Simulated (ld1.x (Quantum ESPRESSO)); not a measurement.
# Pseudopotential generation for praseodymium: PAW, PBE

Do these settings give a usable potential? It is generated, then checked for transferability, scattering, ghosts and hardness.

Method: ld1.x (Quantum ESPRESSO) 7.5, PBE, scalar-relativistic.

## (1) Settings

Typed settings, in words:

- element: praseodymium (Pr, Z = 59)
- type: PAW
- frozen core: [Kr]
- valence charge: 23
- reference configuration: 4d10 4f3 5s2 5p6 5d0 6s2 6p0
- partial waves: 5s (bound): rcut 2.25, rcutus 2.95 bohr; 6s (bound): rcut 2.25, rcutus 2.95 bohr; 5p (bound): rcut 2.50, rcutus 2.70 bohr; 6p (bound, empty): rcut 2.50, rcutus 2.70 bohr; 4d (bound): rcut 1.20, rcutus 1.30 bohr; 5d (bound, empty): rcut 1.20, rcutus 1.30 bohr; 4f (bound): rcut 1.25, rcutus 1.70 bohr; 4f channel at 1.8 Ry: rcut 1.25, rcutus 1.70 bohr
- local potential: all-electron potential smoothed inside 2.40 bohr (lloc = -1)
- core correction: a·sin(br)/r model core inside 0.80 bohr
- augmentation charge: PSQ, inside the norm-conserving radii

The nodes and maxima of the atom's own shells, from an earlier all-electron run, set the scale for the radii.

All-electron outer shells of the reference configuration (PBE, scalar-relativistic, ld1.x):

```csv
shell,level (eV),outermost node (bohr),outermost maximum (bohr)
4s,-288.49,0.32,0.58
4p,-215.23,0.32,0.60
4d,-110.50,0.30,0.64
5s,-39.03,0.74,1.35
5p,-21.47,0.79,1.53
6s,-3.46,1.81,3.85
5d,-2.02,0.91,2.28
4f,-1.25,–,0.69
6p,-1.24,2.18,5.13
```

## (2) The generation run

Pr.in reads:

```
 &input
   title='Pr', zed=59., rel=1, dft='PBE', iswitch=3,
   config='[Xe] 4f3 5d0 6s2 6p0',
   nld=4, rlderiv=3.20, eminld=-10.0, emaxld=5.0, deld=0.04
 /
 &inputp
   pseudotype=3, lpaw=.true., tm=.true., lloc=-1, rcloc=2.40,
   nlcc=.true., rcore=0.80,
   which_augfun='PSQ', rmatch_augfun_nc=.true.,
   file_pseudopw='Pr.UPF', file_wfcaegen='ae.wfc', file_wfcncgen='nc.wfc', file_beta='beta', file_chi='chi', file_wfcusgen='us.wfc'
 /
8
5S  1  0   2.00   0.00  2.25  2.95  0.0
6S  2  0   2.00   0.00  2.25  2.95  0.0
5P  2  1   6.00   0.00  2.50  2.70  0.0
6P  3  1   0.00   0.00  2.50  2.70  0.0
4D  3  2  10.00   0.00  1.20  1.30  0.0
5D  4  2   0.00   0.00  1.20  1.30  0.0
4F  4  3   3.00   0.00  1.25  1.70  0.0
4F  4  3   0.00   1.80  1.25  1.70  0.0
 &test
   configts(1)='4d10 4f3 5s2 5p6 5d0 6s2 6p0'
 /
```

Command:

```console
$ ld1.x < Pr.in > Pr.out
```

What the program wrote to Pr.out (without the banner and most projector matrices):

```text
     Program LD1 v.7.5
     --------------------------- All-electron run ----------------------------

     Pr
     scalar relativistic calculation

     atomic number is 59.00
     dft =PBE   lsd =0 sic =0 latt =0  beta=0.20 tr2=1.0E-14
     Exchange-correlation= PBE
                           (   1   4   3   4   0   0   0)
     mesh =1255 r(mesh) =  99.23220 a.u. xmin = -7.00 dx = 0.01250
     1 Ry =  13.60569312 eV, c = 137.03599908

     n l     nl                  e(Ry)          e(Ha)          e(eV)
     1 0     1S 1( 2.00)     -3073.5350     -1536.7675    -41817.5742
     2 0     2S 1( 2.00)      -494.4535      -247.2267     -6727.3822
     2 1     2P 1( 6.00)      -442.4011      -221.2006     -6019.1736
     3 0     3S 1( 2.00)      -106.6744       -53.3372     -1451.3792
     3 1     3P 1( 6.00)       -90.1906       -45.0953     -1227.1060
     4 0     4S 1( 2.00)       -21.2035       -10.6018      -288.4886
     4 1     4P 1( 6.00)       -15.8194        -7.9097      -215.2338
     3 2     3D 1(10.00)       -67.0594       -33.5297      -912.3895
     5 0     5S 1( 2.00)        -2.8684        -1.4342       -39.0260
     5 1     5P 1( 6.00)        -1.5782        -0.7891       -21.4720
     4 2     4D 1(10.00)        -8.1219        -4.0610      -110.5042
     4 3     4F 1( 3.00)        -0.0919        -0.0459        -1.2501
     5 2     5D 1( 0.00)        -0.1487        -0.0743        -2.0230
     6 0     6S 1( 2.00)        -0.2544        -0.1272        -3.4616
     6 1     6P 1( 0.00)        -0.0915        -0.0457        -1.2446

     final scf error:  9.3E-15 reached in  35 iterations

     Etot =  -18474.668431 Ry,   -9237.334216 Ha, -251360.669226 eV

     Ekin =   19622.613744 Ry,    9811.306872 Ha,  266979.260866 eV
     Encl =  -44822.601616 Ry,  -22411.300808 Ha, -609842.562557 eV
     Eh   =    7156.830563 Ry,    3578.415282 Ha,   97373.640376 eV
     Exc  =    -431.511122 Ry,    -215.755561 Ha,   -5871.007909 eV

     normalization and overlap integrals

     s(1S/1S) =  1.000000  <r> =   0.0241  <r2> =    0.0008  r(max) =   0.0153
     s(2S/2S) =  1.000000  <r> =   0.1031  <r2> =    0.0125  r(max) =   0.0872
     s(2P/2P) =  1.000000  <r> =   0.0905  <r2> =    0.0100  r(max) =   0.0705
     s(3S/3S) =  1.000000  <r> =   0.2723  <r2> =    0.0847  r(max) =   0.2491
     s(3P/3P) =  1.000000  <r> =   0.2704  <r2> =    0.0848  r(max) =   0.2429
     s(4S/4S) =  1.000000  <r> =   0.6225  <r2> =    0.4371  r(max) =   0.5755
     s(4P/4P) =  1.000000  <r> =   0.6594  <r2> =    0.4944  r(max) =   0.6050
     s(3D/3D) =  1.000000  <r> =   0.2475  <r2> =    0.0722  r(max) =   0.2014
     s(5S/5S) =  1.000000  <r> =   1.5077  <r2> =    2.5567  r(max) =   1.3464
     s(5P/5P) =  1.000000  <r> =   1.7670  <r2> =    3.5489  r(max) =   1.5257
     s(4D/4D) =  1.000000  <r> =   0.7272  <r2> =    0.6138  r(max) =   0.6360
     s(4F/4F) =  1.000001  <r> =   1.2101  <r2> =    2.1622  r(max) =   0.6942
     s(5D/5D) =  1.000000  <r> =   3.3279  <r2> =   13.7383  r(max) =   2.2761
     s(6S/6S) =  1.000000  <r> =   4.4989  <r2> =   22.9516  r(max) =   3.8476
     s(6P/6P) =  1.000000  <r> =   6.1811  <r2> =   43.8095  r(max) =   5.1293

     ------------------------ End of All-electron run ------------------------

     --------------------- Generating PAW atomic setup --------------------

      Generating local potential from pseudized AE potential:
      Matching radius rcloc =   2.4000

      Local pseudo, rcloc= 2.393 Estimated cut-off energy=     4.38 Ry

      Computing core charge for nlcc:

       r > 0.81 : true rho core
       r < 0.81 : rho core = a sin(br)/r    a=  24.13  b=   3.23

      Integrated core pseudo-charge :   8.15
      Wfc-us  5S rcutus= 2.923  Estimated cut-off energy=     6.77 Ry
      Wfc-us  6S rcutus= 2.923  Estimated cut-off energy=    13.80 Ry
      Wfc-us  5P rcutus= 2.711  Estimated cut-off energy=    11.57 Ry
      Wfc-us  6P rcutus= 2.711  Estimated cut-off energy=    21.17 Ry
      Wfc-us  4D rcutus= 1.313  Estimated cut-off energy=    71.75 Ry
      Wfc-us  5D rcutus= 1.313  Estimated cut-off energy=    57.87 Ry
      Wfc-us  4F rcutus= 1.686  Estimated cut-off energy=    55.58 Ry
      Wfc-us  4F rcutus= 1.686  Estimated cut-off energy=    95.27 Ry

     Required augmentation: PSQ   radius:    2.950000

     Q pseudized with Bessel functions
     Expected ecutrho=     359.8671 due to l1=  3   l2=  3

     Estimated PAW energy = -846.567764 Ryd

     The PAW screened D coefficients
     1.35061     2.59511     0.00000     0.00000     0.00000     0.00000
     0.00000     0.00000
     2.59511     2.06357     0.00000     0.00000     0.00000     0.00000
     0.00000     0.00000
     0.00000     0.00000     0.27433     0.41627     0.00000     0.00000
     0.00000     0.00000
     0.00000     0.00000     0.41627     0.14701     0.00000     0.00000
     0.00000     0.00000
     0.00000     0.00000     0.00000     0.00000   -11.42310    -0.66788
     0.00000     0.00000
     0.00000     0.00000     0.00000     0.00000    -0.66788    -0.04210
     0.00000     0.00000
     0.00000     0.00000     0.00000     0.00000     0.00000     0.00000
    -1.95929    -2.28708
     0.00000     0.00000     0.00000     0.00000     0.00000     0.00000
    -2.28708    -7.43333

     The PAW descreened D coefficients (US)
     1.60518     0.40349     0.00000     0.00000     0.00000     0.00000
     0.00000     0.00000
     0.40349    -0.91221     0.00000     0.00000     0.00000     0.00000
     0.00000     0.00000
     0.00000     0.00000     1.01026    -3.76937     0.00000     0.00000
     0.00000     0.00000
     0.00000     0.00000    -3.76937    -0.68807     0.00000     0.00000
     0.00000     0.00000
     0.00000     0.00000     0.00000     0.00000    -6.21536     0.61860
     0.00000     0.00000
     0.00000     0.00000     0.00000     0.00000     0.61860     0.25273
     0.00000     0.00000
     0.00000     0.00000     0.00000     0.00000     0.00000     0.00000
     2.28637     0.21941
     0.00000     0.00000     0.00000     0.00000     0.00000     0.00000
     0.21941    -6.15240

     ------------------- End of pseudopotential generation -------------------

     [... the all-electron block is printed once more ...]


     Computing logarithmic derivative in   3.20988
     Computing logarithmic derivative in   3.20988
     Computing the partial wave expansion
     R is outside the sphere for l=    0 j= 0.00
     R is outside the sphere for l=    0 j= 0.00
     R is outside the sphere for l=    1 j= 0.00
     R is outside the sphere for l=    1 j= 0.00
     R is outside the sphere for l=    2 j= 0.00
     R is outside the sphere for l=    2 j= 0.00
     R is outside the sphere for l=    3 j= 0.00
     R is outside the sphere for l=    3 j= 0.00

     ---------------------- Testing the pseudopotential ----------------------

     Pr
     scalar relativistic calculation

     atomic number is 59.00   valence charge is 23.00
     dft = SLA  PW   PBX  PBC   lsd =0 sic =0 latt =0  beta=0.20 tr2=1.0E-14
     mesh =1255 r(mesh) =  99.23220 xmin = -7.00 dx = 0.01250

     n l     nl             e AE (Ry)        e PS (Ry)    De AE-PS (Ry)
     3 2     4D   1(10.00)       -8.12191       -8.12203        0.00012
     4 3     4F   1( 3.00)       -0.09188       -0.09200        0.00012
     1 0     5S   1( 2.00)       -2.86836       -2.86846        0.00011
     2 1     5P   1( 6.00)       -1.57816       -1.57826        0.00010
     4 2     5D   1( 0.00)       -0.14869       -0.14875        0.00007
     2 0     6S   1( 2.00)       -0.25442       -0.25447        0.00005
     3 1     6P   1( 0.00)       -0.09148       -0.09152        0.00004

     eps = 6.5E-15  iter = 17

     Etot =  -18474.668431 Ry,   -9237.334216 Ha, -251360.669226 eV
     Etotps =  -846.567771 Ry,    -423.283886 Ha,  -11518.141305 eV

     Ekin =     713.792928 Ry,     356.896464 Ha,    9711.647531 eV
     Encl =   -1509.637352 Ry,    -754.818676 Ha,  -20539.662539 eV
     Ehrt =     380.787644 Ry,     190.393822 Ha,    5180.879833 eV
     Ecxc =    -431.510991 Ry,    -215.755496 Ha,   -5871.006129 eV
     (Ecc =     -17.746218 Ry,      -8.873109 Ha,    -241.449599 eV)

     ---------------------- End of pseudopotential test ----------------------
```

Run time: 2.2 s. Hardware: 1 thread of Neoverse-V1, shared host. This counts the later configuration tests of the new file too.

Partial waves on a coarse radial grid (AE all-electron, PS pseudo):

```
r (bohr)   4f AE   4f PS    5d AE    5d PS
   0.148  0.1215  0.0009   0.1524  -0.0014
   0.295  0.4792  0.0134  -0.0073  -0.0090
   0.443  0.7683  0.0595  -0.1998  -0.0213
   0.590  0.9007  0.1547  -0.2333  -0.0261
   0.738  0.9182  0.2947  -0.1500  -0.0067
   0.885  0.8754  0.4476  -0.0194   0.0481
   1.033  0.8074  0.5737   0.1177   0.1368
   1.180  0.7335  0.6389   0.2399   0.2417
   1.328  0.6610  0.6382   0.3418   0.3418
   1.475  0.5936  0.5922   0.4209   0.4209
   1.623  0.5317  0.5318   0.4801   0.4801
   1.770  0.4762  0.4762   0.5213   0.5213
   1.918  0.4264  0.4264   0.5481   0.5481
   2.065  0.3824  0.3824   0.5632   0.5632
   2.213  0.3434  0.3434   0.5694   0.5694
   2.360  0.3091  0.3091   0.5687   0.5687
   2.508  0.2788  0.2788   0.5629   0.5629
   2.655  0.2524  0.2524   0.5535   0.5535
   2.802  0.2291  0.2291   0.5416   0.5416
   2.950  0.2084  0.2084   0.5278   0.5278
   3.098  0.1902  0.1902   0.5128   0.5128
   3.245  0.1743  0.1743   0.4973   0.4973
   3.393  0.1600  0.1600   0.4814   0.4814
   3.540  0.1474  0.1474   0.4654   0.4654
   3.688  0.1361  0.1361   0.4493   0.4493
   3.835  0.1261  0.1261   0.4333   0.4333
```

## (3) Testing the new file in other configurations

Pr.test.in reads:

```
 &input
   title='Pr', zed=59., rel=1, dft='PBE', iswitch=2,
   config='[Xe] 4f3 5d0 6s2 6p0'
 /
 &test
   file_pseudo='Pr.UPF', nconf=8,
   configts(1)='4d10 4f3 5s2 5p6 5d0 6s2 6p0',
   configts(2)='4d10 4f3 5s2 5p6 5d0 6s1 6p0',
   configts(3)='4d10 4f3 5s2 5p6 5d0 6s0 6p0',
   configts(4)='4d10 4f2 5s2 5p6 5d0 6s0 6p0',
   configts(5)='4d10 4f2 5s2 5p6 5d1 6s2 6p0',
   configts(6)='4d10 4f3 5s2 5p6 5d0 6s0 6p1',
   configts(7)='4d10 4f3 5s2 5p6 5d0.5 6s1.5 6p0',
   configts(8)='4d10 4f3 5s2 5p6 5d0 6s0 6p2'
 /
```

Command:

```console
$ ld1.x < Pr.test.in > Pr.test.out
```

Pr.test.out, the pseudopotential blocks, each with the warnings that came before it:

```text
     ---------------------- Testing the pseudopotential ----------------------

     Pr
     scalar relativistic calculation

     atomic number is 59.00   valence charge is 23.00
     dft =SLA  PW   PBX  PBC   lsd =0 sic =0 latt =0  beta=0.20 tr2=1.0E-14
     mesh =1255 r(mesh) =  99.23220 xmin = -7.00 dx = 0.01250

     n l     nl             e AE (Ry)        e PS (Ry)    De AE-PS (Ry)
     3 2     4D   1(10.00)       -8.12191       -8.12203        0.00012
     4 3     4F   1( 3.00)       -0.09188       -0.09200        0.00012
     1 0     5S   1( 2.00)       -2.86836       -2.86846        0.00011
     2 1     5P   1( 6.00)       -1.57816       -1.57826        0.00010
     4 2     5D   1( 0.00)       -0.14869       -0.14875        0.00007
     2 0     6S   1( 2.00)       -0.25442       -0.25447        0.00005
     3 1     6P   1( 0.00)       -0.09148       -0.09152        0.00004

     eps = 6.1E-15  iter = 17

     Etot =  -18474.668431 Ry,   -9237.334216 Ha, -251360.669226 eV
     Etotps =  -846.567771 Ry,    -423.283886 Ha,  -11518.141305 eV

     Ekin =     713.792928 Ry,     356.896464 Ha,    9711.647531 eV
     Encl =   -1509.637352 Ry,    -754.818676 Ha,  -20539.662539 eV
     Ehrt =     380.787644 Ry,     190.393822 Ha,    5180.879832 eV
     Ecxc =    -431.510991 Ry,    -215.755496 Ha,   -5871.006129 eV
     (Ecc =     -17.746218 Ry,      -8.873109 Ha,    -241.449599 eV)

     ---------------------- End of pseudopotential test ----------------------

     Warning: n=3, l=2 expected 0 nodes, found 1
     ---------------------- Testing the pseudopotential ----------------------

     Pr
     scalar relativistic calculation

     atomic number is 59.00   valence charge is 23.00
     dft =SLA  PW   PBX  PBC   lsd =0 sic =0 latt =0  beta=0.20 tr2=1.0E-14
     mesh =1255 r(mesh) =  99.23220 xmin = -7.00 dx = 0.01250

     n l     nl             e AE (Ry)        e PS (Ry)    De AE-PS (Ry)
     3 2     4D   1(10.00)       -8.54626       -8.54680        0.00053
     4 3     4F   1( 3.00)       -0.51664       -0.51703        0.00039
     1 0     5S   1( 2.00)       -3.29890       -3.29917        0.00026
     2 1     5P   1( 6.00)       -2.00786       -2.00803        0.00017
     4 2     5D   1( 0.00)       -0.53977       -0.53985        0.00009
     2 0     6S   1( 1.00)       -0.59394       -0.59397        0.00003
     3 1     6P   1( 0.00)       -0.38207       -0.38205       -0.00002

     eps = 3.5E-15  iter = 18

     Etot =  -18474.247966 Ry,   -9237.123983 Ha, -251354.948500 eV
     Etotps =  -846.147119 Ry,    -423.073559 Ha,  -11512.418037 eV
     dEtot_ae =       0.420466 Ry
     dEtot_ps =       0.420652 Ry,   Delta E=      -0.000187 Ry

     Ekin =     713.385034 Ry,     356.692517 Ha,    9706.097856 eV
     Encl =   -1499.514774 Ry,    -749.757387 Ha,  -20401.937846 eV
     Ehrt =     371.236669 Ry,     185.618334 Ha,    5050.932190 eV
     Ecxc =    -431.254048 Ry,    -215.627024 Ha,   -5867.510238 eV
     (Ecc =     -17.746218 Ry,      -8.873109 Ha,    -241.449599 eV)

     ---------------------- End of pseudopotential test ----------------------

     ---------------------- Testing the pseudopotential ----------------------

     Pr
     scalar relativistic calculation

     atomic number is 59.00   valence charge is 23.00
     dft =SLA  PW   PBX  PBC   lsd =0 sic =0 latt =0  beta=0.20 tr2=1.0E-14
     mesh =1255 r(mesh) =  99.23220 xmin = -7.00 dx = 0.01250

     n l     nl             e AE (Ry)        e PS (Ry)    De AE-PS (Ry)
     3 2     4D   1(10.00)       -9.04869       -9.04694       -0.00174
     4 3     4F   1( 3.00)       -1.01718       -1.01620       -0.00098
     1 0     5S   1( 2.00)       -3.80489       -3.80469       -0.00020
     2 1     5P   1( 6.00)       -2.50940       -2.50926       -0.00014
     4 2     5D   1( 0.00)       -0.99255       -0.99244       -0.00011
     2 0     6S   1( 0.00)       -0.96939       -0.96930       -0.00009
     3 1     6P   1( 0.00)       -0.69991       -0.69994        0.00003

     eps = 1.3E-15  iter = 18

     Etot =  -18473.466989 Ry,   -9236.733495 Ha, -251344.322773 eV
     Etotps =  -845.365911 Ry,    -422.682956 Ha,  -11501.789164 eV
     dEtot_ae =       1.201442 Ry
     dEtot_ps =       1.201860 Ry,   Delta E=      -0.000418 Ry

     Ekin =     712.667599 Ry,     356.333799 Ha,    9696.336644 eV
     Encl =   -1487.501416 Ry,    -743.750708 Ha,  -20238.487786 eV
     Ehrt =     360.454673 Ry,     180.227337 Ha,    4904.235666 eV
     Ecxc =    -430.986767 Ry,    -215.493383 Ha,   -5863.873688 eV
     (Ecc =     -17.746218 Ry,      -8.873109 Ha,    -241.449599 eV)

     ---------------------- End of pseudopotential test ----------------------
```

5 tests gave no usable energy difference (4d10 4f2 5s2 5p6 5d0 6s0 6p0; 4d10 4f2 5s2 5p6 5d1 6s2 6p0; 4d10 4f3 5s2 5p6 5d0 6s0 6p1; 4d10 4f3 5s2 5p6 5d0.5 6s1.5 6p0; others); the test run stopped with "negative rho".

Energies count from the reference configuration 4d10 4f3 5s2 5p6 5d0 6s2 6p0; the error is all-electron less pseudo. A star marks tests that logged a warning.

```tsv
valence configuration	charge	ΔE all-electron (eV)	error AE − PS (meV)
4d10 4f3 5s2 5p6 5d0 6s1 6p0 *	+1	5.721	-2.5
4d10 4f3 5s2 5p6 5d0 6s0 6p0	+2	16.346	-5.7
```

## (4) Does it scatter like the atom?

Taken from the files of the generation run. The phase is arctan(r·u′/u) with u = r·R, unwrapped, with energies in Ry. A pole is an energy at which the radial function vanishes at the test radius. The pseudo phase is shifted by a multiple of π to meet the all-electron one at the reference energy. Levels narrower than the energy grid can be missing from the poles. Left out: p, where the overlap operator is not positive , so their phases aren't trusted. The last column is the largest difference on the grid between −1 and +1 Ry.

```tsv
channel	radius (bohr)	reference (Ry)	poles AE	poles PS	window around the reference with phases within 0.05 rad (Ry)	largest difference near zero (rad)
s	3.21	-0.25	-2.82, 2.18	-2.82, 2.25	below 4.1	0.003
d	3.21	-0.15	-8.14, 0.54	-8.14, 0.55	below 2.1	0.002
f	3.21	-0.09	-0.04, 2.97	-0.04, 2.97	below 4.8	0.001
```

Phases (rad) along the scan:

```
E (Ry)    s AE    s PS    d AE    d PS
-10.00   1.468   1.468   1.471   1.471
 -9.52   1.465   1.465   1.469   1.469
 -9.04   1.462   1.462   1.466   1.466
 -8.56   1.459   1.459   1.463   1.463
 -8.08   1.455   1.455  -1.681  -1.681
 -7.60   1.451   1.451  -1.685  -1.685
 -7.12   1.446   1.446  -1.689  -1.689
 -6.64   1.441   1.441  -1.693  -1.693
 -6.16   1.435   1.435  -1.698  -1.698
 -5.68   1.428   1.428  -1.704  -1.704
 -5.20   1.420   1.420  -1.710  -1.710
 -4.72   1.410   1.410  -1.717  -1.717
 -4.24   1.396   1.397  -1.726  -1.726
 -3.76   1.377   1.377  -1.736  -1.736
 -3.28   1.333   1.334  -1.749  -1.749
 -2.80  -1.608  -1.608  -1.766  -1.766
 -2.32  -1.768  -1.768  -1.788  -1.788
 -1.84  -1.818  -1.818  -1.821  -1.820
 -1.36  -1.880  -1.880  -1.875  -1.875
 -0.88  -1.988  -1.988  -1.996  -1.996
 -0.40  -2.252  -2.252  -2.537  -2.537
  0.08  -3.196  -3.195  -4.386  -4.386
  0.56  -4.219  -4.215  -4.719  -4.718
  1.04  -4.508  -4.504  -4.847  -4.844
  1.52  -4.625  -4.620  -4.969  -4.960
  2.00  -4.692  -4.686  -5.193  -5.159
  2.48  -4.742  -4.733  -6.011  -5.803
  2.96  -4.786  -4.773  -7.270  -7.130
  3.44  -4.833  -4.813  -7.597  -7.545
  3.92  -4.897  -4.859  -7.717  -7.685
  4.40  -5.005  -4.924  -7.782  -7.757
  4.88  -5.283  -5.037  -7.826  -7.803
```

## (5) Plane-wave convergence, by spherical Bessel functions

A separate test, outside the generator: the pseudo-atom's Hamiltonian at the reference potential is diagonalised in spherical Bessel functions j_l(qr) that vanish at 20 bohr, with q² up to the cutoff.

No cutoffs are read. The overlap operator is not positive in p (lowest eigenvalue -0.093), so the test is not defined there. The ghost test is not conclusive.

## (6) Results

| quantity | value |
| --- | --- |
| cutoffs | not determined |
| bound ghosts | not determined |
| largest test error (AE − PS) | -5.7 meV, for 4d10 4f3 5s2 5p6 5d0 6s0 6p0 (5 tests unsolved) |
| largest phase difference near zero energy, channels read | 0.003 rad |
| lowest eigenvalue of the overlap (Bessel basis) | -0.093 (p) |
| density cutoff estimated by the generator | 360 Ry |

What this shows: The overlap operator is not positive definite in p, so a plane-wave run would break down once the basis is large enough. By total energies transferability is good where solved: the largest error is 5.7 meV on 16.3 eV, for 4d10 4f3 5s2 5p6 5d0 6s0 6p0. The test run broke off, so later configurations gave nothing; the verdict rests on few tests. No cutoffs are read. Ghosts could not be judged. Near zero energy the phases of the channels with partial waves that could be evaluated agree within 0.003 rad. All of this concerns the isolated atom, not yet a solid.
